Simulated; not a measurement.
# MgRuO: what a guessed cell relaxes into, part 4 of 4

Aim: relax a trial structure of MgRuO and see where it ends.

DFT PBE, scalar-relativistic, plane waves, PAW. The steps go on from the part before.

**6. Variant: basis.precision f64, mp_grid.grid [4, 4, 4], eigensolver.kind davidson**

Contents of input.yaml:

```yaml
crystal:
  lattice:
    - [3.8352409381, 0.0, 0.0]
    - [0.0, 3.8352409381, 0.0]
    - [0.0, 0.0, 3.681997371]
  atoms:
    - { symbol: Mg, position: [0.0, 0.0, 0.0] }
    - { symbol: Ru, position: [0.5, 0.5, 0.0], spin: 2.25 }
    - { symbol: O, position: [0.0, 0.0, 0.5] }
basis:
  ecutwfc: 420
  precision: f64
kpoints:
  mp_grid: { grid: [4, 4, 4] }
hamiltonian:
  xc: pbe
scf:
  occupations: { method: gaussian, width: 0.1 }
  eigensolver: { kind: davidson }
output:
  forces: true
  eigenvalues: true
  stress: true
magnetization:
  spin_polarized: true
```

Launch:

```
$ dft run input.yaml --threads 1 --pin off --max-ram 2560MiB --backend cpu --events-out ev --progress --plain --runs-dir out
```

Standard output:

```text
Warning: RAYON_NUM_THREADS=1 ignored (pool sized by the plan → 1); use --threads N
Engine: dft, x86_64-unknown-linux-gnu
Pseudopotentials: kind: paw
Pseudopotential: Mg, paw, valence charge 10, recommended cutoff 420 eV (normal), Mg.paw
Pseudopotential: Ru, paw, valence charge 16, recommended cutoff 420 eV (normal), Ru.paw
Pseudopotential: O, paw, valence charge 6, recommended cutoff 420 eV (normal), O.paw
Functional definition: PBE
  parameter kappa = 0.804
  parameter beta = 0.06672455060314922
  exchange = pbe_x(kappa = kappa, mu = beta*pi^2/3)
  correlation = pbe_c(beta = beta)
Crystal: 3 atoms, lattice volume = 54.159 Å³
Basis set: ecut = 420 eV, 1045 PW (Γ), exchange–correlation on 54×54×50 points (8 copies of the dense FFT grid, shifted against one another)
Bands: 22, of which v1, the nominal top of the filled ones, is band 16 counted from 1 (15 counted from 0)
Symmetry: 16 space group operations
Space group: P4/mmm (ITA 123), of the structure as read, at distance tolerance 3.8e-5 Å
Magnetic group: BNS 123.339 (UNI 999), of the structure as read, at distance tolerance 3.8e-5 Å
k-points: 18 of 64
Non-local potential: Mg, projectors of the file, l = 0: 3, l = 1: 2, l = 2: 1
Non-local potential: Ru, projectors of the file, l = 0: 3, l = 1: 2, l = 2: 2, l = 3: 1
Non-local potential: O, projectors of the file, l = 0: 2, l = 1: 2, l = 2: 1
PAW form: soft (Blöchl's): semilocal exchange-correlation on the pseudo side does not see the compensation charge
PAW one-centre angular grid: Mg, 110 points (default); XC on 64 Gauss nodes
PAW one-centre angular grid: Ru, 590 points (default); XC on 64 Gauss nodes
PAW one-centre angular grid: O, 110 points (default); XC on 64 Gauss nodes
Initial density: superposition of atomic densities (chi_scale 0.1, normalization cell, long waves kept (reshape's long-wave potential 0.01 eV rms))
Starting moments: Σ|m| = 2.25 μB on 1 of 3 sites
Initial wavefunctions: pseudopotential atomic-orbital guess
Functional: x = pbe(κ = 0.804, μ = 0.2195149727645171), c = pbe(β = 0.06672455060314922)
iter 1 solved again at ethr=6.89e-3 eV; its pass at ethr=1.00e-1 eV (dr2=2.21e0 eV) is discarded
SCF iter   1: F=—  HF=-8366.131909 eV  |F-HF|=—  |Δ(HF+E_count)|=         —  Δρ=4.80e-2 (↑2.43e-2 ↓4.80e-2)  dr2=2.20e0  dr2_m=2.55e-1  M=2.525 μB ∫|m|=2.575 μB  β_m=0.30  ethr=6.89e-3  ⟨swp⟩=3.1  Hψ=3982  notcnv=0
Mixer restart at iter 1: flushing history
preconditioner: auto → Kerker (q_TF=auto, 2.499 Å⁻¹)  [metal: Δε(μ)=0.052 eV  Ē_g=8.680 eV  σ=0.100 eV  W_gap=0.28  n_scr=18 (ndim 8)  ℏωp=20.2 eV  f_vac=0.000  D(μ)=2.12/eV (n_scr^D=18)]
spin=Collinear: Kerker preconditioning applied to the charge; magnetization (m = ρ↑ − ρ↓) channel mixes plain (no charge-response kernel on spin).
SCF iter   2: F=—  HF=-8365.866802 eV  |F-HF|=—  |Δ(HF+E_count)|=   2.65e-1  Δρ=3.60e-2 (↑1.78e-2 ↓3.60e-2)  dr2=1.29e0  dr2_m=1.56e-1  M=2.526 μB ∫|m|=2.592 μB  β_m=0.65  ethr=6.88e-3  ⟨swp⟩=2.1  Hψ=1587  notcnv=0  defer=1
SCF iter   3: F=—  HF=-8365.595013 eV  |F-HF|=—  |Δ(HF+E_count)|=   2.72e-1  Δρ=1.18e-2 (↑7.45e-3 ↓1.18e-2)  dr2=1.74e-1  dr2_m=5.64e-3  M=2.468 μB ∫|m|=2.598 μB  β_m=0.66  ethr=4.03e-3  ⟨swp⟩=3.4  Hψ=1906  notcnv=0  defer=6
SCF iter   4: F=—  HF=-8365.597304 eV  |F-HF|=—  |Δ(HF+E_count)|=         —  Δρ=4.42e-3 (↑4.40e-3 ↓4.42e-3)  dr2=4.56e-2  dr2_m=1.68e-3  M=2.487 μB ∫|m|=2.621 μB  β_m=0.66  ethr=5.44e-4  ⟨swp⟩=3.3  Hψ=1848  notcnv=0  defer=7
Mixer restart at iter 4: flushing history
SCF iter   5: F=—  HF=-8365.594450 eV  |F-HF|=—  |Δ(HF+E_count)|=   2.85e-3  Δρ=3.03e-3 (↑1.92e-3 ↓3.03e-3)  dr2=1.58e-2  dr2_m=7.49e-4  M=2.478 μB ∫|m|=2.611 μB  β_m=0.83  ethr=1.43e-4  ⟨swp⟩=3.2  Hψ=1598  notcnv=0  defer=6
SCF iter   6: F=—  HF=-8365.595983 eV  |F-HF|=—  |Δ(HF+E_count)|=   1.53e-3  Δρ=1.11e-3 (↑1.07e-3 ↓1.11e-3)  dr2=3.26e-3  dr2_m=1.24e-4  M=2.473 μB ∫|m|=2.605 μB  β_m=0.91  ethr=4.94e-5  ⟨swp⟩=3.2  Hψ=1569  notcnv=0  defer=4
iter 7 solved again at ethr=8.69e-7 eV; its pass at ethr=1.02e-5 eV (dr2=2.78e-4 eV) is discarded
SCF iter   7: F=—  HF=-8365.595336 eV  |F-HF|=—  |Δ(HF+E_count)|=   6.47e-4  Δρ=3.08e-4 (↑2.87e-4 ↓3.08e-4)  dr2=2.79e-4  dr2_m=3.23e-6  M=2.471 μB ∫|m|=2.600 μB  β_m=0.96  ethr=8.69e-7  ⟨swp⟩=2.4  Hψ=3063  notcnv=0  defer=2
SCF iter   8: F=—  HF=-8365.595491 eV  |F-HF|=—  |Δ(HF+E_count)|=   1.55e-4  Δρ=2.66e-4 (↑1.35e-4 ↓2.66e-4)  dr2=1.07e-4  dr2_m=3.34e-6  M=2.473 μB ∫|m|=2.601 μB  β_m=0.98  ethr=8.69e-7  ⟨swp⟩=2.7  Hψ=1446  notcnv=0  defer=1
SCF iter   9: F=—  HF=-8365.595514 eV  |F-HF|=—  |Δ(HF+E_count)|=   2.28e-5  Δρ=6.37e-5 (↑5.41e-5 ↓6.37e-5)  dr2=7.87e-6  dr2_m=2.47e-7  M=2.473 μB ∫|m|=2.601 μB  β_m=0.99  ethr=3.36e-7  ⟨swp⟩=3.1  Hψ=1569  notcnv=0
SCF iter  10: F=—  HF=-8365.595372 eV  |F-HF|=—  |Δ(HF+E_count)|=   1.41e-4  Δρ=3.32e-5 (↑2.56e-5 ↓3.32e-5)  dr2=1.58e-6  dr2_m=3.30e-8  M=2.472 μB ∫|m|=2.600 μB  β_m=0.99  ethr=2.46e-8  ⟨swp⟩=4.0  Hψ=1794  notcnv=0
SCF iter  11: F=—  HF=-8365.595373 eV  |F-HF|=—  |Δ(HF+E_count)|=   7.68e-7  Δρ=1.49e-5 (↑8.53e-6 ↓1.49e-5)  dr2=3.95e-7  dr2_m=7.73e-9  M=2.472 μB ∫|m|=2.600 μB  β_m=0.99  ethr=4.94e-9  ⟨swp⟩=3.0  Hψ=1596  notcnv=0
SCF iter  12: F=—  HF=-8365.595373 eV  |F-HF|=—  |Δ(HF+E_count)|=   2.78e-8  Δρ=3.69e-6 (↑1.71e-6 ↓3.69e-6)  dr2=2.53e-8  dr2_m=8.63e-10  M=2.472 μB ∫|m|=2.600 μB  β_m=1.00  ethr=1.24e-9  ⟨swp⟩=3.0  Hψ=1489  notcnv=0
SCF iter  13: F=-8365.595373 eV  HF=-8365.595373 eV  |F-HF|=1.64e-10  |Δ(HF+E_count)|=   8.18e-9  Δρ=6.87e-7 (↑6.35e-7 ↓6.87e-7)  dr2=6.19e-10  dr2_m=6.17e-12  M=2.472 μB ∫|m|=2.600 μB  ethr=7.91e-11  ⟨swp⟩=3.1  Hψ=1646  notcnv=0
SCF 1 converged in 13 iterations: F = -8365.595373 eV  dr2 = 6.19e-10
  Residual-converged pass: ⟨swp⟩=2.6  Hψ=1307  notcnv=0  max |occ|·‖R‖ = 6.6e-6 eV (tolerance 6.7e-6 eV)  dr2=6.18e-10  dr2_m=6.12e-12  dr2_onsite=3.30e-10  max |Δocc| = 2.5e-10
the search or the solves at the SCF's close may have found levels that the self-consistency loop had missed (the run counts none). By its estimate they hold under 1e-12 electrons; where the run keeps them, the occupations were computed again with them
SCF converged after 13 iterations
Magnetization: 2.4725 μB (17.2362 up, 14.7638 down)
Absolute magnetization: 2.6004 μB (∫|ρ↑−ρ↓|, with the PAW one-centre terms)
Spin contamination: 0.0311 ħ² per cell (⟨S²⟩ above its minimum at these occupations)
Per-site moments (μB) at R_I (Å): [(-0.006783309190689724, 0.75941195776875), (2.095990005067679, 1.118669010861091), (0.13856630227917976, 0.75941195776875)]
Free energy (F): -8365.595373 eV
Harris-Foulkes:  -8365.595373 eV  (|F-HF|=1.64e-10)
Internal energy: -8365.587808 eV  (E = F + TS)
E sigma→0 (E₀):  -8365.591591 eV
Entropy (-TS):   -0.007565 eV (-2.522 meV/atom)
Fermi energy:    7.377155 eV
--- Per-component energies (eV) ---
  E_band       = -610.729792
  E_kinetic    = 764.599614
  E_local      = -4049.628749  (includes V_loc(G=0)·N_el)
  E_nonlocal   = 494.555147
  E_hartree    = 1415.889633
  E_xc         = -289.379156
  E_vxc        = -365.091277  (∫ρ·V_xc dr)
  E_paw        = -3912.851937  (= ΣΔE_a)
  E_vpaw       = -286.945995  (= ΣTr[D̂ρ^β])
  E_aug_tail   = 0.002178  (compensation charges beyond the density's cutoff)
  E_ewald      = -2788.774538
  E_smearing   = -0.007565  (= −TS)
  E_closure    = 0.000000  (closes the sum)
  Σ components = -8365.595373   (vs F -8365.595373, Δ=0.00e0)
--- Forces (eV/Å), atoms counted from 1 ---
  atom   1  Mg    -0.00000000    -0.00000000     0.00000000
  atom   2  Ru     0.00000000     0.00000000     0.00000000
  atom   3  O     -0.00000000     0.00000000     0.00000000
  max |Σ_I F_I| component: 6.73e-29 eV/Å
--- Stress (GPa, compression-positive) ---
       -0.186033       0.000000       0.000000
        0.000000      -0.186033       0.000000
        0.000000       0.000000       0.033900
  P = ⅓ Tr σ = -0.1127 GPa (-1.127 kbar)
--- Band table (eV; the first three rows and the last of 36) ---
  k-point 0 ↑: bands = ["-66.2689", "-65.2274", "-35.7114", "-35.1348", "-35.1348", "-33.0839", "-33.0839", "-32.9194", "-9.7565", "4.0865", "4.3417", "5.0336", "5.2612", "5.2717", "5.2717", "5.8310", "5.8310", "6.1134", "14.7501", "14.7501", "16.1572", "16.4121"]
  k-point 1 ↑: bands = ["-66.2688", "-65.2271", "-35.7186", "-35.1342", "-35.1342", "-33.0836", "-33.0836", "-32.9252", "-9.6258", "2.8177", "4.9271", "4.9271", "5.1056", "5.5084", "6.1161", "6.1384", "6.1536", "6.1536", "12.7137", "14.4951", "14.4951", "16.6824"]
  k-point 2 ↑: bands = ["-66.2688", "-65.2268", "-35.7257", "-35.1336", "-35.1336", "-33.0833", "-33.0833", "-32.9311", "-9.4897", "2.1839", "4.7043", "4.7043", "5.1799", "5.9131", "6.1638", "6.3612", "6.3612", "8.3665", "9.3578", "14.2084", "14.2084", "17.3397"]
  k-point 17 ↓: bands = ["-66.2792", "-63.6625", "-33.7308", "-33.6564", "-33.6564", "-33.0771", "-33.0771", "-32.9385", "-9.1609", "3.1297", "4.5801", "4.5801", "6.9582", "7.6088", "8.1166", "8.2006", "8.2006", "9.6804", "9.6804", "11.9794", "12.2151", "17.4573"]
```

Run time: 9.4 s. Hardware: 1 thread of Intel Xeon at 2.50GHz (Skylake/Cascade Lake), shared host; peak memory 0.34 GiB.

```tsv
run	ending	energy change	pressure (GPa)	gap (eV)	abs. moment (μB)	force (eV/Å)	cycles	time
step 5	converged	0	0.0	0.00	2.60	0.00	-	5.3 min
variant	converged	-7.7 meV/atom	-0.1	0.00	2.60	0.00	13	9.4 s
```

Changing the arithmetic precision, k-point mesh and solver moves the energy by -7.7 meV/atom. The energy is not variational in the mesh, so the sign tells nothing. The other settings changed steer the path, not the converged energy, so the shift is the mesh's. These settings are too coarse to quote as the system's properties.

**7. Summary of results**

The summary covers parts 1 to 4. Changes of volume or cell count from the first structure of part 1.

| quantity | value |
| --- | --- |
| symmetry at the end (tolerance 0.05 Å) | space group P4/mmm (No. 123) |
| conventional cell | a = 3.835 Å, b = 3.835 Å, c = 3.682 Å, α = 90.00°, β = 90.00°, γ = 90.00° |
| volume | 18.05 Å³/atom |
| energy over the elements (uncorrected; H, N, O, F and Cl as molecules) | +0.63 eV/atom |
| gap on the mesh | none (metal) |
| total moment | 2.49 μB/cell |

**Reading.** The symmetry goes from space group Cmmm (No. 65) to space group P4/mmm (No. 123), and the volume per atom grows by 21.5 % from the first guess. With a positive formation energy it can't be a ground state. No finished test with a distortion of lower symmetry is shown, so the end may be a saddle point. Other magnetic orders were not searched.
